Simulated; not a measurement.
# Na4H: what a guessed cell relaxes into, part 4 of 4

Where does this trial cell of Na4H go when cell and atoms are let free?

DFT PBE, scalar-relativistic, plane waves, PAW. The steps go on from the part before.

**5. Changing settings: ecutwfc 300 eV, mp_grid.shift [0.5, 0.5, 0.5], accuracy high**

input.yaml reads:

```yaml
crystal:
  lattice:
    - [4.740006456, 0.0, 0.0]
    - [0.0, 4.740006456, 0.0]
    - [0.0, 0.0, 13.284475722]
  atoms:
    - { symbol: Na, position: [0.0, 0.0, 0.0] }
    - { symbol: Na, position: [0.5, 0.5, 0.0] }
    - { symbol: Na, position: [0.0, 0.5, 0.4683617866] }
    - { symbol: Na, position: [0.5, 0.0, 0.5316382134] }
    - { symbol: Na, position: [0.0, 0.0, 0.264676582] }
    - { symbol: Na, position: [0.5, 0.5, 0.264676582] }
    - { symbol: Na, position: [0.5, 0.5, 0.735323418] }
    - { symbol: Na, position: [0.0, 0.0, 0.735323418] }
    - { symbol: H, position: [0.0, 0.5, 0.2975431452] }
    - { symbol: H, position: [0.5, 0.0, 0.7024568548] }
basis:
  ecutwfc: "300 eV"
kpoints:
  mp_grid: { grid: [8, 8, 4], shift: [0.5, 0.5, 0.5] }
hamiltonian:
  xc: pbe
scf:
  occupations: { method: gaussian, width: 0.1 }
output:
  forces: true
  eigenvalues: true
  stress: true
relax:
  adjacent_minimum: "off"
  f_tol: 0.01
  max_steps: 80
  cell: { stress_tol: 0.05 }
accuracy: high
```

Command:

```
$ dft run input.yaml --threads 1 --pin off --max-ram 2560MiB --backend cpu --events-out ev --progress --plain --runs-dir out
```

The program printed:

```text
Warning: basis.ecutwfc = 300 eV is below the records' recommended 420 eV, and the density's cutoff is lower with it unless basis.ecutrho_ratio is high enough to keep the records' density cutoff: compare with a run at a higher cutoff
Warning: RAYON_NUM_THREADS=1 ignored (pool sized by the plan → 1); use --threads N
The last accepted step is kept in <dir> (removed where the run ends without a failure and the disk answers)
Engine: dft, x86_64-unknown-linux-gnu
Pseudopotentials: kind: paw
Pseudopotential: Na, paw, valence charge 9, recommended cutoff 420 eV (normal), Na.paw
Pseudopotential: H, paw, valence charge 1, recommended cutoff 420 eV (normal), H.paw
Functional definition: PBE
  parameter kappa = 0.804
  parameter beta = 0.06672455060314922
  exchange = pbe_x(kappa = kappa, mu = beta*pi^2/3)
  correlation = pbe_c(beta = beta)
Crystal: 10 atoms, lattice volume = 298.471 Å³
Basis set: ecut = 300 eV, 3525 PW (Γ), exchange–correlation on 64×64×180 points (8 copies of the dense FFT grid, shifted against one another)
Bands: 47, of which v1, the nominal top of the filled ones, is band 37 counted from 1 (36 counted from 0)
Symmetry: 16 space group operations
Space group: P4/nmm (ITA 129), of the structure as read, at distance tolerance 6.7e-5 Å
k-points: 20 of 256
Non-local potential: Na, projectors of the file, l = 0: 3, l = 1: 2, l = 2: 1
Non-local potential: H, projectors of the file, l = 0: 2, l = 1: 1
PAW form: soft (Blöchl's): semilocal exchange-correlation on the pseudo side does not see the compensation charge
PAW one-centre angular grid: Na, 110 points (default); XC on 64 Gauss nodes
PAW one-centre angular grid: H, 110 points (default); XC on 64 Gauss nodes
Initial density: superposition of atomic densities (neutral atoms: chi_scale 0, normalization atom), corrected by the library's trained network
Initial wavefunctions: pseudopotential atomic-orbital guess
Functional: x = pbe(κ = 0.804, μ = 0.2195149727645171), c = pbe(β = 0.06672455060314922)
SCF iter   1: F=—  HF=-11922.064951 eV  |F-HF|=—  |Δ(HF+E_count)|=         —  Δρ=2.99e-3  dr2=2.23e-1  ethr=1.77e-3  ⟨swp⟩=10.1  Hψ=3935  notcnv=0  defer=2
preconditioner: auto → Kerker (q_TF=auto, 2.162 Å⁻¹)  [metal: Δε(μ)=0.083 eV  Ē_g=4.388 eV  σ=0.100 eV  W_gap=0.41  n_scr=56 (ndim 8)  ℏωp=6.8 eV  f_vac=0.000  D(μ)=3.26/eV (n_scr^D=8)]
SCF iter   2: F=—  HF=-11922.052929 eV  |F-HF|=—  |Δ(HF+E_count)|=   1.20e-2  Δρ=1.78e-3  dr2=1.33e-1  ethr=3.01e-4  ⟨swp⟩=1.0  Hψ=1100  notcnv=0  defer=2
SCF iter   3: F=—  HF=-11922.042009 eV  |F-HF|=—  |Δ(HF+E_count)|=   1.09e-2  Δρ=5.50e-4  dr2=5.58e-3  ethr=1.79e-4  ⟨swp⟩=1.1  Hψ=864  notcnv=0  defer=2
SCF iter   4: F=—  HF=-11922.041484 eV  |F-HF|=—  |Δ(HF+E_count)|=   5.25e-4  Δρ=2.37e-4  dr2=2.66e-4  ethr=7.54e-6  ⟨swp⟩=2.0  Hψ=919  notcnv=0  defer=2
SCF iter   5: F=—  HF=-11922.041489 eV  |F-HF|=—  |Δ(HF+E_count)|=   5.51e-6  Δρ=1.17e-4  dr2=1.05e-4  ethr=3.59e-7  ⟨swp⟩=2.0  Hψ=1410  notcnv=0  defer=2
SCF iter   6: F=—  HF=-11922.041472 eV  |F-HF|=—  |Δ(HF+E_count)|=   1.78e-5  Δρ=3.96e-5  dr2=2.09e-5  ethr=1.42e-7  ⟨swp⟩=2.0  Hψ=1078  notcnv=0  defer=2
SCF iter   7: F=—  HF=-11922.041619 eV  |F-HF|=—  |Δ(HF+E_count)|=   1.47e-4  Δρ=1.55e-5  dr2=1.19e-6  ethr=2.82e-8  ⟨swp⟩=2.0  Hψ=1059  notcnv=0  defer=13
SCF iter   8: F=—  HF=-11922.041618 eV  |F-HF|=—  |Δ(HF+E_count)|=   8.51e-8  Δρ=6.60e-6  dr2=2.02e-7  ethr=1.61e-9  ⟨swp⟩=2.0  Hψ=1605  notcnv=0  defer=13
SCF iter   9: F=-11922.041618 eV  HF=-11922.041618 eV  |F-HF|=7.54e-9  |Δ(HF+E_count)|=   4.51e-8  Δρ=2.02e-6  dr2=1.97e-8  ethr=1.35e-10  ⟨swp⟩=10.3  Hψ=3614  notcnv=0
SCF 1 converged in 9 iterations: F = -11922.041618 eV  dr2 = 1.97e-8
relax step   1: F+E_penalty+E_count = -11922.04161837 eV  Δ(F+E_penalty+E_count) = +0.000e0 eV  max|allowed force component| = 4.437e-2 eV/Å  Δτ_max = 0.0000 Å  P = -0.020 GPa  Ω = 298.471 Å³  (9 SCF iters, dr2 threshold 1.00e-7 eV, accepted)
Crystal: 10 atoms, lattice volume = 298.159 Å³
Basis set: ecut = 300 eV, 3509 PW (Γ), exchange–correlation on 64×64×180 points (8 copies of the dense FFT grid, shifted against one another)
Initial density: handed on by an earlier stage of this run
Initial wavefunctions: those handed on with the density
iter 1 solved again at ethr=1.63e-5 eV; its pass at ethr=3.10e-3 eV (dr2=1.20e-2 eV) is discarded
SCF iter   1: F=—  HF=-11922.049050 eV  |F-HF|=—  |Δ(HF+E_count)|=         —  Δρ=1.18e-3  dr2=1.35e-2  ethr=1.63e-5  ⟨swp⟩=3.0  Hψ=4410  notcnv=0
preconditioner: auto → Resta (q_TF=auto, 2.163 Å⁻¹)  ε∞=3.4  [insulator: Δε(μ)=0.114 eV  Ē_g=4.409 eV  σ=0.100 eV  W_gap=0.54  n_scr=56 (ndim 8)  ℏωp=6.8 eV  f_vac=0.000  D(μ)=3.24/eV (n_scr^D=8)  ε∞_Penn≈3.4]
SCF iter   2: F=—  HF=-11922.048146 eV  |F-HF|=—  |Δ(HF+E_count)|=   9.04e-4  Δρ=6.41e-4  dr2=4.70e-3  ethr=1.63e-5  ⟨swp⟩=1.4  Hψ=948  notcnv=0
SCF iter   3: F=—  HF=-11922.047739 eV  |F-HF|=—  |Δ(HF+E_count)|=   4.07e-4  Δρ=4.15e-4  dr2=7.84e-4  ethr=6.35e-6  ⟨swp⟩=1.3  Hψ=950  notcnv=0
SCF iter   4: F=—  HF=-11922.047654 eV  |F-HF|=—  |Δ(HF+E_count)|=   8.53e-5  Δρ=1.06e-4  dr2=5.93e-5  ethr=1.06e-6  ⟨swp⟩=2.0  Hψ=980  notcnv=0
SCF iter   5: F=—  HF=-11922.048114 eV  |F-HF|=—  |Δ(HF+E_count)|=   4.60e-4  Δρ=2.40e-5  dr2=3.22e-6  ethr=8.01e-8  ⟨swp⟩=2.0  Hψ=1048  notcnv=0
SCF iter   6: F=—  HF=-11922.048114 eV  |F-HF|=—  |Δ(HF+E_count)|=   2.30e-7  Δρ=5.66e-6  dr2=1.61e-7  ethr=4.35e-9  ⟨swp⟩=2.0  Hψ=1646  notcnv=0
SCF iter   7: F=-11922.048114 eV  HF=-11922.048114 eV  |F-HF|=1.92e-9  |Δ(HF+E_count)|=   1.68e-8  Δρ=1.29e-6  dr2=6.04e-9  ethr=1.66e-10  ⟨swp⟩=5.5  Hψ=2964  notcnv=0
SCF 2 converged in 7 iterations: F = -11922.048114 eV  dr2 = 6.04e-9
relax step   2: F+E_penalty+E_count = -11922.04811425 eV  Δ(F+E_penalty+E_count) = -6.496e-3 eV  max|allowed force component| = 3.822e-2 eV/Å  Δτ_max = 0.0511 Å  P = +0.043 GPa  Ω = 298.159 Å³  energy of the carried Pulay correction = +3.981e-3 eV  (7 SCF iters, dr2 threshold 1.23e-7 eV, accepted)
Crystal: 10 atoms, lattice volume = 297.855 Å³
iter 1 solved again at ethr=2.54e-5 eV; its pass at ethr=3.10e-3 eV (dr2=1.88e-2 eV) is discarded
SCF iter   1: F=—  HF=-11922.057691 eV  |F-HF|=—  |Δ(HF+E_count)|=         —  Δρ=1.76e-3  dr2=2.35e-2  ethr=2.54e-5  ⟨swp⟩=1.4  Hψ=3741  notcnv=0
preconditioner: auto → Resta (q_TF=auto, 2.163 Å⁻¹)  ε∞=3.4  [insulator: Δε(μ)=0.106 eV  Ē_g=4.402 eV  σ=0.100 eV  W_gap=0.52  n_scr=56 (ndim 8)  ℏωp=6.8 eV  f_vac=0.000  D(μ)=3.27/eV (n_scr^D=16)  ε∞_Penn≈3.4]
SCF iter   2: F=—  HF=-11922.055904 eV  |F-HF|=—  |Δ(HF+E_count)|=   1.79e-3  Δρ=9.37e-4  dr2=8.89e-3  ethr=2.54e-5  ⟨swp⟩=2.0  Hψ=994  notcnv=0
SCF iter   3: F=—  HF=-11922.055136 eV  |F-HF|=—  |Δ(HF+E_count)|=   7.68e-4  Δρ=5.91e-4  dr2=1.76e-3  ethr=1.20e-5  ⟨swp⟩=1.1  Hψ=941  notcnv=0
SCF iter   4: F=—  HF=-11922.054946 eV  |F-HF|=—  |Δ(HF+E_count)|=   1.90e-4  Δρ=2.46e-4  dr2=2.96e-4  ethr=2.38e-6  ⟨swp⟩=2.0  Hψ=980  notcnv=0
SCF iter   5: F=—  HF=-11922.054906 eV  |F-HF|=—  |Δ(HF+E_count)|=   4.01e-5  Δρ=5.09e-5  dr2=1.42e-5  ethr=4.00e-7  ⟨swp⟩=2.0  Hψ=1023  notcnv=0
SCF iter   6: F=—  HF=-11922.055076 eV  |F-HF|=—  |Δ(HF+E_count)|=   1.70e-4  Δρ=7.14e-6  dr2=2.06e-7  ethr=1.92e-8  ⟨swp⟩=2.0  Hψ=1241  notcnv=0
SCF iter   7: F=-11922.055076 eV  HF=-11922.055076 eV  |F-HF|=1.93e-9  |Δ(HF+E_count)|=   1.32e-7  Δρ=1.79e-6  dr2=1.26e-8  ethr=1.23e-10  ⟨swp⟩=6.2  Hψ=3299  notcnv=0
SCF 3 converged in 7 iterations: F = -11922.055076 eV  dr2 = 1.26e-8
relax step   3: F+E_penalty+E_count = -11922.05507622 eV  Δ(F+E_penalty+E_count) = -6.962e-3 eV  max|allowed force component| = 9.717e-3 eV/Å  Δτ_max = 0.0683 Å  P = +0.078 GPa  Ω = 297.855 Å³  energy of the carried Pulay correction = +7.873e-3 eV  (7 SCF iters, dr2 threshold 9.13e-8 eV, accepted)
[... 11 lines left out ...]
relax step   4: F+E_penalty+E_count = -11922.04203607 eV  Δ(F+E_penalty+E_count) = +1.304e-2 eV  max|allowed force component| = 5.536e-3 eV/Å  Δτ_max = 0.0139 Å  P = -0.015 GPa  Ω = 298.904 Å³  energy of the carried Pulay correction = -5.515e-3 eV  (6 SCF iters, dr2 threshold 1.54e-8 eV, accepted)
[... 12 lines left out ...]
relax step   5: F+E_penalty+E_count = -11922.04842651 eV  Δ(F+E_penalty+E_count) = -6.390e-3 eV  max|allowed force component| = 5.633e-3 eV/Å  Δτ_max = 0.0000 Å  P = +0.009 GPa  Ω = 298.904 Å³  stress off target by 5.27e-2 GPa  SCF on the basis re-selected at this cell (its energy is not comparable with the rows above)  (8 SCF iters)
[... 11 lines left out ...]
relax step   6: F+E_penalty+E_count = -11922.04941673 eV  Δ(F+E_penalty+E_count) = -9.902e-4 eV  max|allowed force component| = 5.046e-3 eV/Å  Δτ_max = 0.0043 Å  P = +0.011 GPa  Ω = 298.842 Å³  energy of the carried Pulay correction = +7.990e-4 eV  (6 SCF iters, dr2 threshold 6.94e-9 eV, accepted)
iter 1 solved again at ethr=1.80e-7 eV; its pass at ethr=3.10e-3 eV (dr2=1.33e-4 eV) is discarded
SCF iter   1: F=—  HF=-11922.040332 eV  |F-HF|=—  |Δ(HF+E_count)|=         —  Δρ=4.12e-4  dr2=1.71e-5  ethr=1.80e-7  ⟨swp⟩=2.5  Hψ=5802  notcnv=0
preconditioner: auto → Resta (q_TF=auto, 2.162 Å⁻¹)  ε∞=3.4  [insulator: Δε(μ)=0.114 eV  Ē_g=4.390 eV  σ=0.100 eV  W_gap=0.55  n_scr=56 (ndim 8)  ℏωp=6.8 eV  f_vac=0.000  D(μ)=3.21/eV (n_scr^D=8)  ε∞_Penn≈3.4]
SCF iter   2: F=—  HF=-11922.045959 eV  |F-HF|=—  |Δ(HF+E_count)|=   5.63e-3  Δρ=2.08e-4  dr2=5.27e-6  ethr=2.31e-8  ⟨swp⟩=2.0  Hψ=1245  notcnv=0
SCF iter   3: F=—  HF=-11922.047524 eV  |F-HF|=—  |Δ(HF+E_count)|=   1.56e-3  Δρ=5.35e-5  dr2=3.62e-6  ethr=7.12e-9  ⟨swp⟩=2.0  Hψ=1071  notcnv=0
SCF iter   4: F=—  HF=-11922.047623 eV  |F-HF|=—  |Δ(HF+E_count)|=   9.89e-5  Δρ=6.39e-6  dr2=6.38e-8  ethr=4.90e-9  ⟨swp⟩=1.9  Hψ=968  notcnv=0
SCF iter   5: F=—  HF=-11922.047624 eV  |F-HF|=—  |Δ(HF+E_count)|=   1.22e-6  Δρ=1.26e-6  dr2=1.03e-8  ethr=8.62e-11  ⟨swp⟩=2.0  Hψ=1041  notcnv=0
SCF iter   6: F=—  HF=-11922.047624 eV  |F-HF|=—  |Δ(HF+E_count)|=   1.49e-8  Δρ=4.51e-7  dr2=1.36e-9  ethr=1.39e-11  ⟨swp⟩=2.0  Hψ=1021  notcnv=0
SCF iter   7: F=—  HF=-11922.047624 eV  |F-HF|=—  |Δ(HF+E_count)|=  1.13e-10  Δρ=1.76e-7  dr2=1.53e-10  ethr=1.83e-12  ⟨swp⟩=2.0  Hψ=1294  notcnv=0
SCF iter   8: F=-11922.047624 eV  HF=-11922.047624 eV  |F-HF|=5.46e-12  |Δ(HF+E_count)|=  1.46e-11  Δρ=6.81e-8  dr2=2.87e-11  ethr=1.00e-12  ⟨swp⟩=5.0  Hψ=2788  notcnv=0
SCF 7 converged in 8 iterations: F = -11922.047624 eV  dr2 = 2.87e-11
relax step   7: F+E_penalty+E_count = -11922.04762434 eV  Δ(F+E_penalty+E_count) = +1.792e-3 eV  max|allowed force component| = 5.070e-3 eV/Å  Δτ_max = 0.0000 Å  P = +0.009 GPa  Ω = 298.842 Å³  stress off target by 3.55e-2 GPa  SCF on the basis re-selected at this cell (its energy is not comparable with the rows above)  (8 SCF iters)
basis re-selected at this cell: Δ(F+E_penalty+E_count) = +1.792e-3 eV, ΔP = -0.002 GPa vs the last step (what re-selecting the basis moved, of the pressure what is left beyond the Pulay correction that the steps carried, after the strain that the cell walked since its last selection, with what the two solves' SCF thresholds leave and, on support functions, any second-order correction that the steps lacked; it is no measure of the basis error at this ecutwfc). This SCF's stress stands 3.55e-2 GPa from its target on what of the cell is left free (relax.cell.stress_tol is 5.00e-2 GPa) and its largest allowed force component is 5.07e-3 eV/Å (relax.f_tol is 1.00e-2 eV/Å): within both
SCF converged after 8 iterations
Free energy (F): -11922.047624 eV
Harris-Foulkes:  -11922.047624 eV  (|F-HF|=5.46e-12)
Internal energy: -11922.031586 eV  (E = F + TS)
E sigma→0 (E₀):  -11922.039605 eV
Entropy (-TS):   -0.016039 eV (-1.604 meV/atom)
Fermi energy:    1.688644 eV
--- Per-component energies (eV) ---
  E_band       = -1940.078918
  E_kinetic    = 993.715394
  E_local      = -11763.558055  (includes V_loc(G=0)·N_el)
  E_nonlocal   = 919.521591
  E_hartree    = 4326.404044
  E_xc         = -326.548119
  E_vxc        = -419.711719  (∫ρ·V_xc dr)
  E_paw        = -2106.839695  (= ΣΔE_a)
  E_vpaw       = -322.850979  (= ΣTr[D̂ρ^β])
  E_aug_tail   = -0.003252  (compensation charges beyond the density's cutoff)
  E_ewald      = -3964.723494
  E_smearing   = -0.016039  (= −TS)
  E_closure    = -0.000000  (closes the sum)
  Σ components = -11922.047624   (vs F -11922.047624, Δ=0.00e0)
--- Forces (eV/Å), atoms counted from 1 ---
  atom   1  Na     0.00000000     0.00000000     0.00000000
  atom   2  Na     0.00000000     0.00000000     0.00000000
  atom   3  Na    -0.00000000     0.00000000     0.00507050
  atom   4  Na    -0.00000000     0.00000000    -0.00507050
  atom   5  Na    -0.00000000     0.00000000    -0.00021638
  atom   6  Na    -0.00000000     0.00000000    -0.00021638
  atom   7  Na    -0.00000000     0.00000000     0.00021638
  atom   8  Na    -0.00000000     0.00000000     0.00021638
  atom   9  H     -0.00000000     0.00000000    -0.00403002
  atom  10  H      0.00000000     0.00000000     0.00403002
  max |Σ_I F_I| component: 6.51e-19 eV/Å
--- Stress (GPa, compression-positive) ---
        0.030911       0.000000       0.000000
        0.000000       0.030911       0.000000
        0.000000       0.000000      -0.035536
  P = ⅓ Tr σ = 0.0088 GPa (0.088 kbar)
--- Band table (eV; the first three rows and the last of 20) ---
  k-point 0: bands = ["-51.5430", "-51.5378", "-51.3397", "-51.3396", "-51.3344", "-51.3343", "-51.1066", "-51.1030", "-23.4834", "-23.4819", "-23.4635", "-23.4520", "-23.4414", "-23.4396", "-23.2853", "-23.2843", "-23.2836", "-23.2829", "-23.2777", "-23.2764", "-23.2661", "-23.2643", "-23.2111", "-23.2108", "-23.2095", "-23.2088", "-23.0598", "-23.0584", "-23.0284", "-23.0267", "-22.9941", "-22.9905", "-2.5985", "-2.3158", "-0.5696", "0.5295", "1.4588", "2.6284", "3.2652", "4.2675", "4.7154", "4.9703", "5.0683", "5.3353", "5.4661", "5.8369", "5.9174"]
  k-point 1: bands = ["-51.5430", "-51.5378", "-51.3397", "-51.3396", "-51.3344", "-51.3344", "-51.1066", "-51.1031", "-23.4838", "-23.4819", "-23.4634", "-23.4532", "-23.4420", "-23.4395", "-23.2856", "-23.2850", "-23.2835", "-23.2831", "-23.2786", "-23.2754", "-23.2667", "-23.2661", "-23.2118", "-23.2113", "-23.2092", "-23.2088", "-23.0601", "-23.0592", "-23.0282", "-23.0266", "-22.9939", "-22.9918", "-2.5725", "-2.3571", "-0.4621", "0.3461", "1.5317", "2.5502", "3.7018", "4.3160", "4.4587", "4.7410", "4.9764", "5.1103", "5.6982", "5.8104", "5.9877"]
  k-point 2: bands = ["-51.5426", "-51.5382", "-51.3393", "-51.3392", "-51.3348", "-51.3347", "-51.1063", "-51.1033", "-23.4825", "-23.4768", "-23.4625", "-23.4529", "-23.4469", "-23.4408", "-23.2856", "-23.2851", "-23.2798", "-23.2794", "-23.2770", "-23.2752", "-23.2664", "-23.2658", "-23.2154", "-23.2153", "-23.2090", "-23.2088", "-23.0593", "-23.0553", "-23.0322", "-23.0275", "-22.9933", "-22.9906", "-2.4515", "-2.1944", "-0.3662", "0.6015", "1.4636", "2.3541", "3.0670", "3.6926", "3.7690", "4.7401", "4.8880", "5.3303", "5.5936", "5.8140", "6.2657"]
  k-point 19: bands = ["-51.5404", "-51.5403", "-51.3370", "-51.3370", "-51.3369", "-51.3368", "-51.1048", "-51.1047", "-23.4906", "-23.4879", "-23.4577", "-23.4576", "-23.4360", "-23.4339", "-23.3056", "-23.3045", "-23.2714", "-23.2712", "-23.2708", "-23.2706", "-23.2508", "-23.2507", "-23.2482", "-23.2471", "-23.1891", "-23.1890", "-23.0652", "-23.0635", "-23.0239", "-23.0226", "-22.9919", "-22.9918", "-1.5216", "-1.5073", "1.4904", "1.6066", "1.9783", "2.3564", "2.3898", "2.5455", "2.9673", "3.1271", "3.2878", "3.5975", "3.9769", "4.2090", "4.2368"]
--- Relaxed structure (5 steps of the walk, 5 accepted, 2 SCFs on fresh bases) ---
  F+E_penalty+E_count = -11922.04762434 eV   max|allowed force component| = 5.070e-3 eV/Å   (the final SCF, on the basis selected at the relaxed cell)
  cell:  # Å, volume = 298.8425 Å³
    - [4.752534820630471, 0.0, 0.0]
    - [0.0, 4.752534820630471, 0.0]
    - [0.0, 0.0, 13.2309716901713]
  atoms:
    - { symbol: Na, position: [9.475364342461132e-36, -2.4759746020501453e-36, -1.0446620625631384e-19] }
    - { symbol: Na, position: [0.5, 0.5, -1.0446620625631384e-19] }
    - { symbol: Na, position: [9.475364342461132e-36, 0.5, 0.4688604777838101] }
    - { symbol: Na, position: [0.5, -2.1585419607616652e-36, 0.5311395222161898] }
    - { symbol: Na, position: [-4.491671874231993e-36, 2.761663979209777e-36, 0.2700220061946336] }
    - { symbol: Na, position: [0.5, 0.5, 0.2700220061946336] }
    - { symbol: Na, position: [0.5, 0.5, 0.7299779938053664] }
    - { symbol: Na, position: [-9.570594134847677e-36, 6.348652825769594e-38, 0.7299779938053664] }
    - { symbol: H, position: [4.7138747231339305e-36, 0.5, 0.2978957701688353] }
    - { symbol: H, position: [0.5, 1.0157844521231366e-36, 0.7021042298311647] }
```

Run time: 40 s. Hardware: 1 thread of AMD EPYC 7B13 (Zen 3), shared host; peak memory 0.52 GiB.

```tsv
run	ending	energy change	pressure (GPa)	gap (eV)	force (eV/Å)	cycles	time
step 4	converged	0	0.0	0.00	0.00	-	1.8 min
variant	converged	+43.5 meV/atom	0.0	0.00	0.01	-	40 s
```

Changing the cutoff, k-point mesh and accuracy level moves the energy by +43.5 meV/atom, and the final volume goes from 298.19 to 298.84 Å³. More than one kind of setting changed, and this run alone doesn't tell their shares apart. The log warns that the cutoff is under what these potentials recommend, so the shift holds truncation error. These settings are too coarse to quote as the system's properties.

**6. Results**

The summary covers parts 1 to 4. Changes of volume or cell count from the first structure of part 1.

| quantity | value |
| --- | --- |
| symmetry at the end (tolerance 0.05 Å) | space group P4/nmm (No. 129) |
| conventional cell | a = 4.747 Å, b = 4.747 Å, c = 13.232 Å, α = 90.00°, β = 90.00°, γ = 90.00° |
| volume | 29.82 Å³/atom |
| energy over the elements (uncorrected; H, N, O, F and Cl as molecules) | +0.06 eV/atom |
| gap on the mesh | none (metal) |

What this shows: The space group P4/nmm (No. 129) is kept, and the volume per atom grows by 52.5 % from the first guess. The formation energy is positive, so the separate elements lie lower. No finished test with a distortion of lower symmetry is shown, so the end may be a saddle point.
